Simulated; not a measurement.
This script for a ladder of methods at one geometry of FH₂SbSeSi, SMILES [F][Sb]1[SiH2][Se]1 with the program through its Python package holds a mistake.

`fh2sbsesi.xyz`
```text
6

F    -1.89050   -1.49760    0.27050
Sb    0.01880   -1.65990    0.57220
Si    0.44830    0.54710   -0.50110
Se    0.21340    0.67010    1.76500
H     1.88690    0.76780   -0.87800
H    -0.63480    1.10860   -1.27470
```

`fh2sbsesi.py`:
```python
from pathlib import Path

import dft as az
import numpy as np

BASIS_SET = 'def2-SVP'


def main() -> None:
    geometry = az.Crystal.molecule_from_extxyz('fh2sbsesi.xyz')

    base = geometry.calculation().basis(gaussian=BASIS_SET).stress()

    print('functional    E (Ha)        dipole (D)   HOMO (eV)  LUMO (eV)')
    for name in ['blyp', 'r2scan0', 'b3lyp', 'cam_b3lyp', 'lda', 'pbe']:
        summary = base.functional(name).forces().orbitals().run(threads=1, pin='off', runs_dir='runs').report
        lines = Path(summary['orbitals_path']).read_text().splitlines()
        field_of = lambda key: [line.split('=')[1].strip() for line in lines if line.startswith(key)]
        orbitals = [(27.211386 * float(e), s, float(n)) for e, s, n in zip(field_of('Ene='), field_of('Spin='), field_of('Occup='))]
        homo = max(e for e, _, n in orbitals if n > 0.5)
        lumo = min(e for e, _, n in orbitals if n < 0.5)
        dipole = 4.803205 * np.linalg.norm(summary['charge_distribution']['dipole_moment_e_ang'])
        print(f'{name:10s} {summary["free_energy_ev"] / 27.211386246:14.6f} {dipole:9.3f} {homo:11.3f} {lumo:10.3f}')


if __name__ == '__main__':
    main()
```

```console
$ python fh2sbsesi.py
functional    E (Ha)        dipole (D)   HOMO (eV)  LUMO (eV)
Traceback (most recent call last):
  File "fh2sbsesi.py", line 27, in <module>
    main()
    ~~~~^^
  File "fh2sbsesi.py", line 16, in main
    summary = base.functional(name).forces().orbitals().run(threads=1, pin='off', runs_dir='runs').report
              ~~~~~~~~~~~~~~~~~~~~~~~~~~~~~~~~~~~~~~~~~~~~~^^^^^^^^^^^^^^^^^^^^^^^^^^^^^^^^^^^^^^^
  ...
dft.RefusalError: invalid value for `basis.gaussian`: such a run doesn't read output.stress; remove what it names
```
(Library frames cut from the traceback.)

Why does it end like this?

The fault: a molecule has no stress. Mended:

```diff
--- before
+++ after
@@ -11,3 +11,3 @@
 
-    base = geometry.calculation().basis(gaussian=BASIS_SET).stress()
+    base = geometry.calculation().basis(gaussian=BASIS_SET)
```

After the fix:

```console
$ python fh2sbsesi.py
functional    E (Ha)        dipole (D)   HOMO (eV)  LUMO (eV)
blyp         -3031.907848     2.534      -5.658     -2.218
r2scan0      -3031.900108     3.003      -7.256     -1.707
b3lyp        -3032.066663     2.819      -6.736     -1.860
cam_b3lyp    -3032.017720     2.975      -8.167     -0.689
lda          -3026.350805     2.554      -6.042     -2.601
pbe          -3031.333375     2.531      -5.915     -2.389
```

Notes:
- Total energies depend on the basis set; only differences at equal settings carry meaning.
- The geometry is a force-field or estimated start, not a minimum of this method, and the basis set is short of its limit. A lower total doesn't mark the better method: functionals have no common bound, and MP2 and coupled cluster aren't variational.
- def2 sets replace the cores of elements past krypton by effective core potentials.
- b3lyp holds the VWN-RPA fit, as in Gaussian; the form of ORCA and Turbomole is b3lyp5.
- Levels such as HOMO and LUMO are orbital energies: with these approximate functionals they aren't the ionisation energy and electron affinity, and their gap isn't the fundamental gap.
- The whole script took 33 s on 1 thread of Arm Neoverse V1 (shared host), peak memory 0.36 GiB.

(Lines on the test bed's own set-up are left out of the output.)
